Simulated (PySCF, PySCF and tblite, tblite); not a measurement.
# C7H9NO2: conformers and averaged spectra, part 3 of 3

PySCF and tblite. Atoms count from 0. Earlier steps stand in the parts before.

### Step 8. Shieldings, conformer 4: PBE0/6-31G*

What the job is given:

```
{"job": {"xc": "PBE0", "basis": "6-31G*", "kind": "nmr", "pop": false}, "charge": 0, "multiplicity": 1}
C      0.333450     1.895614    -0.556619
C      0.227230     0.671309    -0.045565
C     -1.025317     0.090991     0.261864
C     -2.098497    -0.396452     0.521281
C     -3.329814    -1.068102     0.862869
N     -4.434462    -0.318257     0.614225
O     -3.370695    -2.187170     1.323597
C      1.411675    -0.211298     0.253843
O      2.613085     0.437872    -0.078143
C      3.744638    -0.348069     0.185188
H      1.300718     2.307465    -0.779382
H     -0.534363     2.499567    -0.758361
H     -5.339950    -0.705947     0.820077
H     -4.371591     0.607593     0.231101
H      1.398995    -0.477492     1.325347
H      1.310699    -1.152463    -0.314679
H      4.609525     0.243948    -0.107116
H      3.817406    -0.599598     1.251023
H      3.727465    -1.280260    -0.393854
```

Output:

```text
coarse grid: 16416 points
cycle   1  E = -476.5968841713  dE =  1.740e+00  |g| = 9.786e-01  |ddm| = 4.579e+00
cycle   2  E = -475.9638989173  dE =  6.330e-01  |g| = 1.997e+00  |ddm| = 4.662e+00
cycle   3  E = -476.7759431011  dE = -8.120e-01  |g| = 3.078e-01  |ddm| = 3.608e+00
cycle   4  E = -476.7952003559  dE = -1.926e-02  |g| = 1.165e-01  |ddm| = 4.680e-01
cycle   5  E = -476.7975382290  dE = -2.338e-03  |g| = 3.667e-02  |ddm| = 1.629e-01
cycle   6  E = -476.7978485729  dE = -3.103e-04  |g| = 1.165e-02  |ddm| = 5.326e-02
cycle   7  E = -476.7978796542  dE = -3.108e-05  |g| = 4.784e-03  |ddm| = 1.419e-02
cycle   8  E = -476.7978844162  dE = -4.762e-06  |g| = 1.795e-03  |ddm| = 5.809e-03
final grid: 160216 points
cycle   9  E = -476.7098896015  dE = -1.153e-05  |g| = 1.488e-02  |ddm| = 6.206e-02
cycle  10  E = -476.7097752849  dE =  1.143e-04  |g| = 2.773e-02  |ddm| = 4.807e-02
cycle  11  E = -476.7099355961  dE = -1.603e-04  |g| = 3.424e-03  |ddm| = 3.685e-02
cycle  12  E = -476.7099381280  dE = -2.532e-06  |g| = 5.492e-04  |ddm| = 4.294e-03
cycle  13  E = -476.7099381880  dE = -6.004e-08  |g| = 1.821e-04  |ddm| = 7.133e-04
cycle  14  E = -476.7099381933  dE = -5.286e-09  |g| = 1.165e-04  |ddm| = 2.461e-04
cycle  15  E = -476.7099381964  dE = -3.121e-09  |g| = 2.308e-05  |ddm| = 1.144e-04
cycle  16  E = -476.7099381966  dE = -1.079e-10  |g| = 6.709e-06  |ddm| = 4.435e-05
converged SCF energy = -476.7099381966

GIAO shielding tensors (ppm)
atom      isotropic    diamagn.    paramagn.     s11        s22        s33       span
  0 C       72.198     258.532    -186.334    -35.870     73.387    179.076    214.946
  1 C       74.694     260.652    -185.957    -22.861     86.849    160.096    182.957
  2 C      118.431     254.379    -135.949     44.519     50.019    260.754    216.235
  3 C      113.653     277.989    -164.336     43.094     66.004    231.862    188.768
  4 C       55.465     248.735    -193.270    -30.373     84.629    112.140    142.513
  5 N      161.954     325.305    -163.351     75.829    168.275    241.757    165.928
  6 O      -52.275     400.707    -452.982   -334.852   -166.290    344.318    679.170
  7 C      123.922     250.637    -126.715    101.099    102.820    167.848     66.749
  8 O      321.181     390.833     -69.652    308.525    324.183    330.835     22.310
  9 C      138.875     242.805    -103.929    110.147    115.135    191.344     81.197
 10 H       26.346      31.433      -5.087     23.417     24.292     31.329      7.912
 11 H       26.591      31.215      -4.625     23.235     25.856     30.681      7.446
 12 H       28.461      26.206       2.255     24.178     24.679     36.526     12.348
 13 H       27.974      30.471      -2.497     23.245     27.532     33.146      9.901
 14 H       28.315      32.367      -4.053     24.204     28.465     32.274      8.070
 15 H       28.313      32.787      -4.473     24.206     28.465     32.269      8.062
 16 H       28.541      28.253       0.288     24.440     26.538     34.643     10.203
 17 H       29.010      28.237       0.773     25.709     26.642     34.677      8.968
 18 H       29.012      28.423       0.589     25.715     26.642     34.678      8.962
```

Wall time 63 s (1 thread of Intel Xeon at 2.50GHz, shared host); peak memory 0.77 GiB.

This run: HOMO -7.00 eV, LUMO -1.18 eV; dipole 2.81 D.

### Step 9. Shieldings, conformer 5: PBE0/6-31G*

What the job is given:

```
{"job": {"xc": "PBE0", "basis": "6-31G*", "kind": "nmr", "pop": false}, "charge": 0, "multiplicity": 1}
C      1.101700    -2.504362     0.441854
C      0.695582    -1.242682     0.323528
C     -0.676413    -0.903915     0.301353
C     -1.829104    -0.551396     0.252790
C     -3.229730    -0.198997     0.242347
N     -3.496126     0.841841    -0.588074
O     -4.071929    -0.761817     0.905105
C      1.641401    -0.074292     0.205848
O      1.289199     0.696572    -0.922642
C      2.094693     1.833459    -1.079378
H      2.147062    -2.761400     0.445773
H      0.396516    -3.311136     0.541132
H     -2.775055     1.268714    -1.141729
H     -4.446562     1.158635    -0.682401
H      1.569548     0.544560     1.117932
H      2.678147    -0.435151     0.118175
H      3.150515     1.561280    -1.204461
H      1.744068     2.342007    -1.975092
H      2.006685     2.507331    -0.217300
```

Output:

```text
coarse grid: 16416 points
cycle   1  E = -476.5941009647  dE =  1.733e+00  |g| = 9.777e-01  |ddm| = 4.657e+00
cycle   2  E = -475.9898385573  dE =  6.043e-01  |g| = 1.964e+00  |ddm| = 4.953e+00
cycle   3  E = -476.7718975827  dE = -7.821e-01  |g| = 3.176e-01  |ddm| = 3.866e+00
cycle   4  E = -476.7924442675  dE = -2.055e-02  |g| = 1.161e-01  |ddm| = 4.739e-01
cycle   5  E = -476.7948133559  dE = -2.369e-03  |g| = 3.455e-02  |ddm| = 1.612e-01
cycle   6  E = -476.7950633564  dE = -2.500e-04  |g| = 1.064e-02  |ddm| = 4.770e-02
cycle   7  E = -476.7950843994  dE = -2.104e-05  |g| = 5.330e-03  |ddm| = 1.322e-02
cycle   8  E = -476.7950909776  dE = -6.578e-06  |g| = 1.273e-03  |ddm| = 5.988e-03
final grid: 160216 points
cycle   9  E = -476.7068811213  dE = -1.339e-05  |g| = 1.493e-02  |ddm| = 5.396e-02
cycle  10  E = -476.7067807947  dE =  1.003e-04  |g| = 2.675e-02  |ddm| = 4.922e-02
cycle  11  E = -476.7069264884  dE = -1.457e-04  |g| = 3.600e-03  |ddm| = 3.793e-02
cycle  12  E = -476.7069291823  dE = -2.694e-06  |g| = 5.826e-04  |ddm| = 4.847e-03
cycle  13  E = -476.7069292545  dE = -7.216e-08  |g| = 1.400e-04  |ddm| = 9.534e-04
cycle  14  E = -476.7069292570  dE = -2.534e-09  |g| = 9.859e-05  |ddm| = 2.228e-04
cycle  15  E = -476.7069292592  dE = -2.217e-09  |g| = 2.809e-05  |ddm| = 9.785e-05
cycle  16  E = -476.7069292594  dE = -1.634e-10  |g| = 8.806e-06  |ddm| = 4.037e-05
converged SCF energy = -476.7069292594

GIAO shielding tensors (ppm)
atom      isotropic    diamagn.    paramagn.     s11        s22        s33       span
  0 C       71.341     256.372    -185.032    -33.655     81.496    166.181    199.836
  1 C       72.714     264.232    -191.519    -26.923     82.719    162.345    189.268
  2 C      118.003     252.727    -134.724     43.556     51.258    259.197    215.641
  3 C      112.226     276.550    -164.324     44.230     63.636    228.812    184.582
  4 C       55.277     243.270    -187.993    -31.319     85.134    112.016    143.335
  5 N      160.568     327.008    -166.439     73.273    167.666    240.766    167.493
  6 O      -50.569     389.674    -440.243   -330.531   -167.434    346.258    676.789
  7 C      120.771     247.363    -126.592     96.701    108.737    156.875     60.174
  8 O      315.950     395.669     -79.719    290.519    324.503    332.826     42.307
  9 C      138.714     243.726    -105.012    109.803    115.158    191.181     81.377
 10 H       26.720      30.292      -3.572     23.440     25.958     30.763      7.322
 11 H       26.645      29.568      -2.924     23.180     25.597     31.156      7.976
 12 H       27.853      33.007      -5.154     22.903     28.043     32.612      9.709
 13 H       28.449      28.105       0.344     24.194     24.652     36.500     12.306
 14 H       28.360      31.829      -3.469     26.010     27.705     31.365      5.355
 15 H       28.547      31.481      -2.935     25.137     28.007     32.496      7.359
 16 H       29.106      28.752       0.354     25.363     26.926     35.030      9.667
 17 H       28.591      29.538      -0.947     24.697     26.489     34.587      9.889
 18 H       29.072      29.403      -0.331     25.348     27.262     34.605      9.258
```

It took 65 s on 1 thread of Intel Xeon at 2.50GHz, shared host; peak memory 0.77 GiB.

In short: HOMO -6.95 eV, LUMO -1.11 eV; dipole 4.68 D.

### Step 10. The ensemble: properties at PBE0/6-31G*

What the job is given:

```
{"job": {"study": "conf", "smiles": "C=C(C#CC(N)=O)COC", "search": {"seed": 6675, "n_embed": 150, "ff_keep": 22, "window": 3.0, "nmax": 10, "temps": [150, 200, 250, 298.15, 400], "t_ref": 298.15, "order": 0.001}, "level": {"nmr": {"xc": "PBE0", "basis": "6-31G*"}}, "kind": "conf"}, "charge": 0, "multiplicity": 1}
C      0.333450     1.895614    -0.556619
C      0.227230     0.671309    -0.045565
C     -1.025317     0.090991     0.261864
C     -2.098497    -0.396452     0.521281
C     -3.329814    -1.068102     0.862869
N     -4.434462    -0.318257     0.614225
O     -3.370695    -2.187170     1.323597
C      1.411675    -0.211298     0.253843
O      2.613085     0.437872    -0.078143
C      3.744638    -0.348069     0.185188
H      1.300718     2.307465    -0.779382
H     -0.534363     2.499567    -0.758361
H     -5.339950    -0.705947     0.820077
H     -4.371591     0.607593     0.231101
H      1.398995    -0.477492     1.325347
H      1.310699    -1.152463    -0.314679
H      4.609525     0.243948    -0.107116
H      3.817406    -0.599598     1.251023
H      3.727465    -1.280260    -0.393854
```

Output:

```text
conformer  sym    E(xTB)   E(DFT)   G(298.15 K)  weight  dipole/D
    1     C1      0.000    0.197    0.152   0.2677    3.730
    2     C1      0.251    0.187    0.014   0.3377    3.388
    3     C1      0.530    2.005    1.765   0.0176    3.824
    4     Cs      0.720    0.000    0.000   0.3460    2.814
    5     C1      1.377    1.789    1.428   0.0311    4.682

mean shielding (ppm) by class
class atoms           150 K      200 K      250 K   298.15 K      400 K
  0 C  0             71.725     71.602     71.511     71.432     71.279
  1 C  1             74.124     73.992     73.905     73.842      73.74
  2 C  2            118.431    118.426    118.403     118.37    118.284
  3 C  3            113.012    112.873    112.784    112.721    112.623
  4 C  4             55.462      55.46     55.457     55.453     55.446
  5 N  5            161.611    161.536    161.489    161.458    161.418
  6 O  6            -52.967    -53.087    -53.154    -53.197    -53.259
  7 C  7            123.808    123.759    123.708    123.658    123.555
  8 O  8            320.345    320.083    319.825    319.561    318.982
  9 C  9            140.068    140.288    140.401    140.459    140.503
 10 H  10            26.429     26.447     26.459     26.468      26.48
 11 H  11            26.548      26.54     26.535     26.533      26.53
 12 H  12,13         28.195      28.19     28.187     28.185     28.183
 13 H  14,15         28.257     28.248     28.244     28.242     28.242
 14 H  16,17,18      28.928     28.942     28.949     28.953     28.954
```

The search (ETKDG, MMFF94s, GFN2-xTB) embedded 150 structures, kept 5 distinct ones after the force field and 5 after xTB; 5 were carried on (window 3.0 kcal/mol at the search's own energies). Energies: PBE0/6-31G* with D3(BJ).

The conformers at 298 K:

```csv
no.,group,mirror pair,ΔE xTB,ΔE DFT,ΔG,weight (%),μ (D),O6–C4–N5–H12 (°),C0–C1–C7–O8 (°),C1–C7–O8–C9 (°),"A, B, C (GHz)"
1,C1,yes,0.00,0.20,0.15,26.8,3.73,180,-135,67,"2.14, 0.69, 0.56"
2,C1,yes,0.25,0.19,0.01,33.8,3.39,1,-24,-76,"3.27, 0.50, 0.46"
3,C1,yes,0.53,2.00,1.76,1.8,3.82,180,-88,-71,"2.25, 0.65, 0.55"
4,Cs,no,0.72,0.00,0.00,34.6,2.81,0,0,180,"3.49, 0.47, 0.42"
5,C1,yes,1.38,1.79,1.43,3.1,4.68,-178,128,178,"1.99, 0.66, 0.51"
```

Energies in kcal/mol. ΔG holds xTB vibrations and rotation, symmetry numbers and mirror pairs.

Weights (%) by temperature:

```csv
no.,150 K,200 K,250 K,298 K,400 K
4,53.7,44.3,38.5,34.6,29.1
2,25.9,30.4,32.7,33.8,34.5
1,20.1,24.1,26.0,26.8,26.9
5,0.2,0.9,1.9,3.1,5.7
3,0.1,0.3,0.9,1.8,3.9
```

How the weights hang on the way they are made:

```csv
scheme,4,2,1,5,3,mean μ (D)
DFT free energy,35,34,27,3,2,3.33
"DFT energy, symmetry counted",25,36,35,2,2,3.41
DFT energy alone,40,29,28,2,1,3.29
"xTB energy, symmetry counted",6,28,43,4,18,3.63
xTB free energy,10,29,35,6,20,3.62
lowest conformer only,100,0,0,0,0,2.81
equal weights,20,20,20,20,20,3.69
conformers found from three starts alone,54,0,42,5,0,3.28
```

Shifts against references run at the same level (¹⁷O H2O 326.0, ¹⁵N NH3 261.4, ¹³C TMS 196.4, ¹H TMS 32.41 ppm of shielding), by class of atoms, at 298 K:

```csv
atoms,environment,no. 4,no. 2,no. 1,average
C4,amide carbonyl carbon,140.9,140.9,141.0,140.9
C0,terminal =CH2 carbon,124.2,123.0,128.0,125.0
C1,fully substituted alkene carbon,121.7,121.4,124.8,122.5
C3,alkyne carbon,82.7,83.2,85.3,83.7
C2,alkyne carbon,78.0,79.0,76.6,78.0
C7,allylic sp3 CH2 bonded to O,72.5,71.7,74.0,72.7
C9,methyl carbon bonded to O,57.5,54.8,55.1,55.9
H10,hydrogen on a terminal =CH2 carbon,6.07,5.99,5.76,5.94
H11,hydrogen on a terminal =CH2 carbon,5.82,5.89,5.95,5.88
"H12, H13",hydrogen on an amide-type nitrogen,4.19,4.20,4.30,4.23
"H14, H15",hydrogen on an allylic sp3 CH2 bonded to O,4.10,4.26,4.17,4.17
"H16, H17, H18",hydrogen on a methyl carbon bonded to O,3.56,3.39,3.41,3.46
N5,amide-type nitrogen,99.5,99.6,101.0,100.0
O6,amide-type carbonyl oxygen,378.2,381.1,378.0,379.2
O8,ether oxygen,4.8,3.3,10.8,6.4
```

Effective distances for nuclear Overhauser effects, ⟨r⁻⁶⟩^(−1/6) over all pairs of two classes (Å): H10···H11 1.84; H14···H16 2.88; H10···H14 3.01; H10···H16 3.56; H11···H14 4.01.

### Step 11. Summary of results

What follows sums up all 3 parts.

| quantity | value |
| --- | --- |
| conformers | 5; the first in weight is no. 4 (Cs), 35 % at 298 K |
| root-mean-square dipole | 3.36 D |
| averaged ¹³C shifts (PBE0/6-31G*) | 140.9, 125.0, 122.5, 83.7, 78.0, 72.7, 55.9 ppm |
| averaged ¹H shifts (PBE0/6-31G*) | 5.94, 5.88, 4.23, 4.17, 3.46 ppm |

Conformer 4 leads with 35 % at 298 K, and its share goes from 54 % at 150 K to 29 % at 400 K. xTB puts no. 1 lowest, DFT no. 4. Among conformers over 5 %, C0 differs by 5.0 ppm, while the average moves by 0.4 ppm from 150 to 400 K. Where an open-chain amide-type bond turns slowly on the NMR time scale, such averages don't hold. Protons on O, N, S or Se exchange and bind to solvent, so their values hold for the lone molecule only.
